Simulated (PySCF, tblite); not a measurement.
**C4H7FSeSi: geometry, infrared bands and NMR shifts**

Aim: predict the infrared bands and NMR shifts of C4H7FSeSi (`CC1=C[C@@H](F)[Si@H]1[SeH]`).

Programs: tblite 0.8.0 and PySCF 2.14.0, with density-fitted response routines of our own. Each step states its level of theory. These are calculated values for one molecule in the gas phase, unless marked as measured. Atoms are numbered from 0 throughout.

### Step 1. Starting geometry

14 atoms, charge 0, multiplicity 1; geometry from: force field or distance geometry start.

Bonds of the start (Å): C0–C1 1.49, C1–C2 1.38, C2–C3 1.49, C3–F4 1.38, C3–Si5 1.73, Si5–Se6 2.29, Si5–C1 1.85, C0–H7 1.11, C0–H8 1.11, C0–H9 1.10, C2–H10 1.09, C3–H11 1.12, Si5–H12 1.48, Se6–H13 1.53.

### Step 2. Geometry optimisation with GFN2-xTB

What the job is given:

```
{"job": {"kind": "relax", "xc": "GFN2-xTB", "basis": "xTB"}, "charge": 0, "multiplicity": 1}
C      0.056600     1.944400     0.606600
C     -0.250900     0.576600     0.102100
C     -0.888900     0.090300    -1.019700
C     -0.717300    -1.353200    -0.693800
F      0.063500    -1.995700    -1.626700
Si     0.144200    -1.099700     0.787900
Se     2.383500    -1.545600     0.646400
H      0.611700     1.895400     1.569600
H     -0.898500     2.491400     0.770100
H      0.658200     2.486500    -0.137500
H     -1.378600     0.590300    -1.861500
H     -1.691800    -1.878900    -0.529900
H     -0.576300    -1.431500     2.037800
H      2.483900    -0.770900    -0.673600
```

Command:

```
$ OMP_NUM_THREADS=1 python probes_run.py task.json out
```

One launch serves the whole session: the jobs run in the order shown.

Log:

```text
step      E/eV     max force
  0    -590.23877    6.566
  1    -590.83955    1.466
  2    -590.94256    1.071
  3    -591.05550    0.810
  4    -591.09476    0.628
  5    -591.16064    0.667
  6    -591.18625    0.416
  7    -591.19903    0.318
  8    -591.21409    0.309
  9    -591.22915    0.380
 10    -591.24280    0.312
 11    -591.25242    0.287
 12    -591.25956    0.219
 13    -591.26740    0.247
 14    -591.27748    0.302
 15    -591.28639    0.322
 16    -591.29156    0.205
 17    -591.29419    0.118
 18    -591.29589    0.110
 19    -591.29760    0.128
 20    -591.29951    0.121
 21    -591.30146    0.124
 22    -591.30332    0.138
 23    -591.30501    0.132
 24    -591.30661    0.134
 25    -591.30829    0.112
 26    -591.30999    0.119
 27    -591.31164    0.095
 28    -591.31339    0.134
 29    -591.31513    0.116
 30    -591.31634    0.081
 31    -591.31699    0.054
 32    -591.31749    0.075
 33    -591.31817    0.102
 34    -591.31918    0.105
 35    -591.32044    0.101
 36    -591.32166    0.083
 37    -591.32273    0.088
 38    -591.32376    0.088
 39    -591.32480    0.090
 40    -591.32581    0.076
 41    -591.32675    0.076
 42    -591.32774    0.079
 43    -591.32884    0.089
 44    -591.32991    0.075
 45    -591.33086    0.066
 46    -591.33173    0.078
 47    -591.33268    0.104
 48    -591.33379    0.104
 49    -591.33494    0.105
 50    -591.33607    0.104
 51    -591.33741    0.136
 52    -591.33908    0.176
 53    -591.34031    0.153
 54    -591.34055    0.160
 55    -591.34176    0.064
 56    -591.34199    0.063
 57    -591.34257    0.064
 58    -591.34324    0.099
 59    -591.34483    0.142
 60    -591.34669    0.136
 61    -591.34871    0.113
 62    -591.34984    0.077
 63    -591.35069    0.088
 64    -591.35149    0.108
 65    -591.35231    0.084
 66    -591.35293    0.053
 67    -591.35331    0.066
 68    -591.35382    0.068
 69    -591.35438    0.067
 70    -591.35479    0.050
 71    -591.35502    0.042
 72    -591.35518    0.033
 73    -591.35534    0.032
 74    -591.35546    0.031
 75    -591.35555    0.029
 76    -591.35563    0.024
 77    -591.35571    0.021
 78    -591.35578    0.017
 79    -591.35583    0.018
 80    -591.35587    0.020
 81    -591.35593    0.028
 82    -591.35602    0.035
 83    -591.35613    0.033
 84    -591.35623    0.024
 85    -591.35630    0.022
 86    -591.35636    0.023
 87    -591.35647    0.035
 88    -591.35663    0.049
 89    -591.35679    0.041
 90    -591.35691    0.030
 91    -591.35698    0.024
 92    -591.35705    0.027
 93    -591.35712    0.032
 94    -591.35718    0.020
 95    -591.35721    0.015
 96    -591.35724    0.013
 97    -591.35728    0.025
 98    -591.35733    0.030
 99    -591.35738    0.021
100    -591.35742    0.014
101    -591.35744    0.013
102    -591.35747    0.020
103    -591.35751    0.025
104    -591.35758    0.027
105    -591.35768    0.040
106    -591.35784    0.055
107    -591.35819    0.077
108    -591.35880    0.140
109    -591.35998    0.188
110    -591.35937    0.386
111    -591.36376    0.209
112    -591.36730    0.077
113    -591.36824    0.244
114    -591.36964    0.134
115    -591.37095    0.106
116    -591.37385    0.189
117    -591.37684    0.214
118    -591.38141    0.129
119    -591.36398    0.736
120    -591.38307    0.059
121    -591.38398    0.059
122    -591.38009    0.445
123    -591.38560    0.041
124    -591.38628    0.046
125    -591.38668    0.177
126    -591.38733    0.071
127    -591.38760    0.043
128    -591.38828    0.049
129    -591.38853    0.042
130    -591.38908    0.049
131    -591.38970    0.065
132    -591.39003    0.078
133    -591.39020    0.072
134    -591.39066    0.046
135    -591.39095    0.036
136    -591.39125    0.029
137    -591.39136    0.030
138    -591.39144    0.024
139    -591.39148    0.015
140    -591.39150    0.013
141    -591.39152    0.014
142    -591.39155    0.013
143    -591.39157    0.010
```

The steps of the relaxation: (not every step is listed)

| step | energy from step 0 (eV) | largest force (eV/Å) |
| --- | --- | --- |
| 0 | 0.0000 | 6.5661 |
| 1 | -0.6008 | 1.4664 |
| 2 | -0.7038 | 1.0710 |
| 3 | -0.8167 | 0.8104 |
| 4 | -0.8560 | 0.6280 |
| 5 | -0.9219 | 0.6673 |
| 6 | -0.9475 | 0.4157 |
| 7 | -0.9603 | 0.3181 |
| 8 | -0.9753 | 0.3086 |
| 21 | -1.0627 | 0.1236 |
| 34 | -1.0804 | 0.1047 |
| 47 | -1.0939 | 0.1043 |
| 60 | -1.1079 | 0.1359 |
| 73 | -1.1166 | 0.0315 |
| 86 | -1.1176 | 0.0230 |
| 99 | -1.1186 | 0.0214 |
| 112 | -1.1285 | 0.0771 |
| 125 | -1.1479 | 0.1775 |
| 138 | -1.1527 | 0.0235 |
| 139 | -1.1527 | 0.0146 |
| 140 | -1.1527 | 0.0125 |
| 141 | -1.1527 | 0.0136 |
| 142 | -1.1528 | 0.0132 |
| 143 | -1.1528 | 0.0096 |

Distances of close pairs at the start and the end, largest changes first:

| bond | before (Å) | after (Å) | change (Å) |
| --- | --- | --- | --- |
| C3–Si5 | 1.733 | 1.945 | +0.213 |
| Se6–H13 | 1.534 | 1.433 | -0.101 |
| C1–Si5 | 1.854 | 1.904 | +0.050 |
| C1–C2 | 1.379 | 1.338 | -0.041 |
| C3–H11 | 1.119 | 1.092 | -0.028 |
| C0–H7 | 1.113 | 1.089 | -0.023 |
| C0–H8 | 1.113 | 1.089 | -0.023 |
| Si5–H12 | 1.480 | 1.459 | -0.022 |

The next job starts from the end point, and lists it.

### Step 3. Harmonic vibrations with GFN2-xTB

What the job is given:

```
{"job": {"kind": "ir", "xc": "GFN2-xTB", "basis": "xTB"}, "charge": 0, "multiplicity": 1}
C     -0.140771     2.116499     0.593857
C     -0.245071     0.699163     0.165689
C     -0.733632     0.186556    -0.969731
C     -0.620206    -1.302932    -0.828450
F      0.211065    -1.881808    -1.780481
Si     0.208584    -0.996175     0.904729
Se     2.387352    -1.642625     0.884482
H      0.898757     2.365035     0.803415
H     -0.708876     2.275760     1.509754
H     -0.517638     2.784260    -0.178057
H     -1.127150     0.695763    -1.834636
H     -1.565881    -1.843996    -0.895143
H     -0.437092    -1.493134     2.114476
H      2.389879    -1.962838    -0.512070
```

Log:

```text
mode    cm-1     km/mol
  1      74.9      0.83
  2      84.6      3.20
  3     109.3      0.83
  4     130.2      0.45
  5     178.6     25.39
  6     248.1      5.02
  7     298.1     12.95
  8     344.8      7.73
  9     376.6     32.86
 10     451.4     35.17
 11     495.3     39.94
 12     560.6     93.71
 13     581.6     96.97
 14     628.6     87.82
 15     646.2     39.56
 16     716.4    155.33
 17     827.6     24.90
 18     982.6     31.76
 19     991.4     38.45
 20    1012.4      4.52
 21    1023.7      3.51
 22    1115.7     13.02
 23    1183.5      2.73
 24    1212.9      3.97
 25    1271.3     22.41
 26    1391.4      7.91
 27    1465.6      8.74
 28    1472.3      7.23
 29    1652.3     12.40
 30    2113.0    191.96
 31    2280.8    314.10
 32    2944.7     47.74
 33    3004.7     17.91
 34    3018.3     13.29
 35    3028.8     24.77
 36    3086.8     46.94
```

Which atoms move in the most intense modes:

| cm⁻¹ | km/mol | atoms |
| --- | --- | --- |
| 561 | 93.7 | H13 19 %, H12 14 %, Si5 14 %, C0 14 % |
| 582 | 97.0 | H12 54 %, Si5 14 %, C2 11 % |
| 629 | 87.8 | Si5 34 %, C1 15 %, H13 11 %, C0 10 % |
| 716 | 155.3 | C3 27 %, Si5 24 %, H13 12 %, H12 11 % |
| 2113 | 192.0 | H13 99 % |
| 2281 | 314.1 | H12 96 % |
| 2945 | 47.7 | H11 93 % |
| 3087 | 46.9 | H10 92 % |

### Step 4. Shielding tensors: PBE0/pcSseg-1

The job, as its differences from that of step 3:

```diff
@@ -1,2 +1,2 @@
-{"job": {"kind": "ir", "xc": "GFN2-xTB", "basis": "xTB"}, "charge": 0, "multiplicity": 1}
+{"job": {"kind": "nmr", "xc": "PBE0", "basis": "pcSseg-1"}, "charge": 0, "multiplicity": 1}
 C     -0.140771     2.116499     0.593857
```

With the program's defaults for keys left out, this is: GIAO PBE0/pcSseg-1 NMR shielding, non-relativistic, gas phase.

Log:

```text
coarse grid: 57072 points
cycle   1  E = -2946.4653949544  dE = -1.468e-01  |g| = 8.221e-01  |ddm| = 3.598e+00
cycle   2  E = -2946.4427973909  dE =  2.260e-02  |g| = 7.583e-01  |ddm| = 9.580e-01
cycle   3  E = -2946.5225127470  dE = -7.972e-02  |g| = 2.041e-01  |ddm| = 6.714e-01
cycle   4  E = -2946.5287113674  dE = -6.199e-03  |g| = 4.242e-02  |ddm| = 1.433e-01
cycle   5  E = -2946.5289661116  dE = -2.547e-04  |g| = 1.401e-02  |ddm| = 4.577e-02
cycle   6  E = -2946.5290179121  dE = -5.180e-05  |g| = 3.525e-03  |ddm| = 1.902e-02
cycle   7  E = -2946.5290206878  dE = -2.776e-06  |g| = 1.427e-03  |ddm| = 4.404e-03
final grid: 119040 points
cycle   8  E = -2946.5290177146  dE =  9.300e-07  |g| = 2.427e-03  |ddm| = 3.925e-03
cycle   9  E = -2946.5290144887  dE =  3.226e-06  |g| = 4.318e-03  |ddm| = 6.047e-03
cycle  10  E = -2946.5290192050  dE = -4.716e-06  |g| = 2.528e-04  |ddm| = 3.863e-03
cycle  11  E = -2946.5290192225  dE = -1.747e-08  |g| = 3.390e-05  |ddm| = 2.977e-04
cycle  12  E = -2946.5290192227  dE = -1.846e-10  |g| = 8.392e-06  |ddm| = 2.836e-05
converged SCF energy = -2946.5290192227

GIAO shielding tensors (ppm)
atom      isotropic    diamagn.    paramagn.     s11        s22        s33       span
  0 C      165.562     246.466     -80.903    150.715    159.669    186.304     35.589
  1 C       13.343     262.814    -249.470    -85.308    -18.046    143.385    228.693
  2 C       31.613     257.550    -225.937    -74.679     41.069    128.448    203.127
  3 C       96.790     249.737    -152.947     59.129     84.517    146.725     87.596
  4 F      402.423     473.052     -70.629    352.724    392.882    461.663    108.939
  5 Si     348.584     879.282    -530.699    272.660    371.358    401.733    129.073
  6 Se    2245.684    3001.257    -755.573   2031.304   2161.097   2544.652    513.347
  7 H       29.484      28.738       0.746     25.040     29.226     34.187      9.147
  8 H       29.856      28.180       1.676     25.913     28.032     35.623      9.710
  9 H       29.691      28.968       0.723     25.612     28.188     35.272      9.661
 10 H       24.629      33.142      -8.513     22.790     24.774     26.323      3.533
 11 H       26.164      30.153      -3.989     22.465     26.190     29.837      7.371
 12 H       25.735      27.935      -2.201     21.915     24.257     31.032      9.117
 13 H       30.555      30.713      -0.158     19.936     25.994     45.734     25.798
```

Run time: 55 s. Hardware: 1 thread of Arm Neoverse N1, shared host; peak memory 0.97 GiB.

The references, computed at this level on geometries of the same kind, shield at (ppm): 1H TMS 31.72, 13C TMS 186.9, 29Si TMS 349.2, 19F CFCl3 170.9, 77Se Me2Se 1758. Their shielding less the atom's gives the shift. The references are single molecules in the gas phase, so shifts against H2O, NH3, PH3, H3PO4 or CFCl3 are not on the usual liquid scales and can be off by tens of ppm. Atoms listed in one row are averaged.

| atoms | environment | σ (ppm) | δ (ppm) |
| --- | --- | --- | --- |
| C1 | fully substituted alkene carbon | 13.3 | 173.6 |
| C2 | alkene CH | 31.6 | 155.3 |
| C3 | allylic sp3 CH bonded to F and Si | 96.8 | 90.1 |
| C0 | allylic methyl carbon | 165.6 | 21.4 |
| H10 | hydrogen on an alkene CH | 24.63 | 7.09 |
| H12 | hydrogen on a silicon bonded to 2 C, Se, in a 4-membered ring | 25.73 | 5.98 |
| H11 | hydrogen on an allylic sp3 CH bonded to F and Si | 26.16 | 5.55 |
| H7, H8, H9 | hydrogen on an allylic methyl carbon | 29.68 | 2.04 |
| H13 | hydrogen on a selenium bonded to Si | 30.55 | 1.16 |
| F4 | fluorine on an sp3 carbon | 402.4 | -231.5 |
| Si5 | silicon bonded to 2 C, Se, H, in a 4-membered ring | 348.6 | 0.6 |
| Se6 | selenium bonded to Si, H | 2246 | -487 |

Charges from the same density, by scheme (e):

| atoms | Mulliken | IAO | Hirshfeld | ESP fit |
| --- | --- | --- | --- | --- |
| C0 | -0.15 | -0.43 | -0.12 | -0.37 |
| C1 | -0.50 | -0.22 | -0.07 | -0.06 |
| C2 | -0.09 | -0.16 | -0.06 | -0.05 |
| C3 | -0.04 | -0.08 | -0.03 | -0.45 |
| F4 | -0.34 | -0.33 | -0.13 | -0.12 |
| Si5 | 0.85 | 0.72 | 0.30 | 0.43 |
| Se6 | -0.43 | -0.22 | -0.10 | -0.27 |

Mayer bond orders: C0–C1 1.04, C1–C2 1.77, C2–C3 1.01, C3–F4 0.84, C3–Si5 0.86, Si5–Se6 1.01, Si5–C1 0.88.

Ring of atoms C1, C2, C3, Si5: NICS(0) 0.1, NICS(1) -3.8, NICS(1)zz 1.2 ppm (means of both faces; NICS(1) differs between them: -5.3 and -2.4).

The two faces differ (NICS(1)zz 5.1 and -2.7 ppm).

### Step 5. Summary of results

| quantity | value |
| --- | --- |
| strongest single infrared mode (GFN2-xTB) | 2281 cm⁻¹, 314 km/mol |
| zero-point energy (GFN2-xTB) | 58.6 kcal/mol |
| 13C shifts against TMS (PBE0/pcSseg-1) | 173.6, 155.3, 90.1, 21.4 ppm |
| 1H shifts against TMS (PBE0/pcSseg-1, means over atoms taken as alike) | 7.09, 5.98, 5.55, 2.04, 1.16 ppm |
| 19F shifts against CFCl3 (PBE0/pcSseg-1) | -231.5 ppm |
| 29Si shifts against TMS (PBE0/pcSseg-1) | 0.6 ppm |
| 77Se shifts against Me2Se (PBE0/pcSseg-1) | -487 ppm |

In words: The optimisation took 143 steps and gained 1.153 eV; among the close pairs (by a distance rule), C3–Si5 changed most, from 1.733 to 1.945 Å. All 36 modes are real, so the xTB geometry is a minimum. The strongest single mode, at 2281 cm⁻¹, moves mainly H12. GFN2-xTB is a fitted tight-binding method: band positions and strengths are rough. Its intensities can rank the bands wrongly. The most deshielded hydrogen is H10 (hydrogen on an alkene CH), at 7.09 ppm: attached to an sp2 carbon and in the plane of the double bond. At PBE0/pcSseg-1: The widest tensor belongs to Se6: span 513 ppm, with a paramagnetic part of -756 ppm. Spin-orbit coupling is left out, which matters for shieldings and couplings at and beside the heavy atoms.
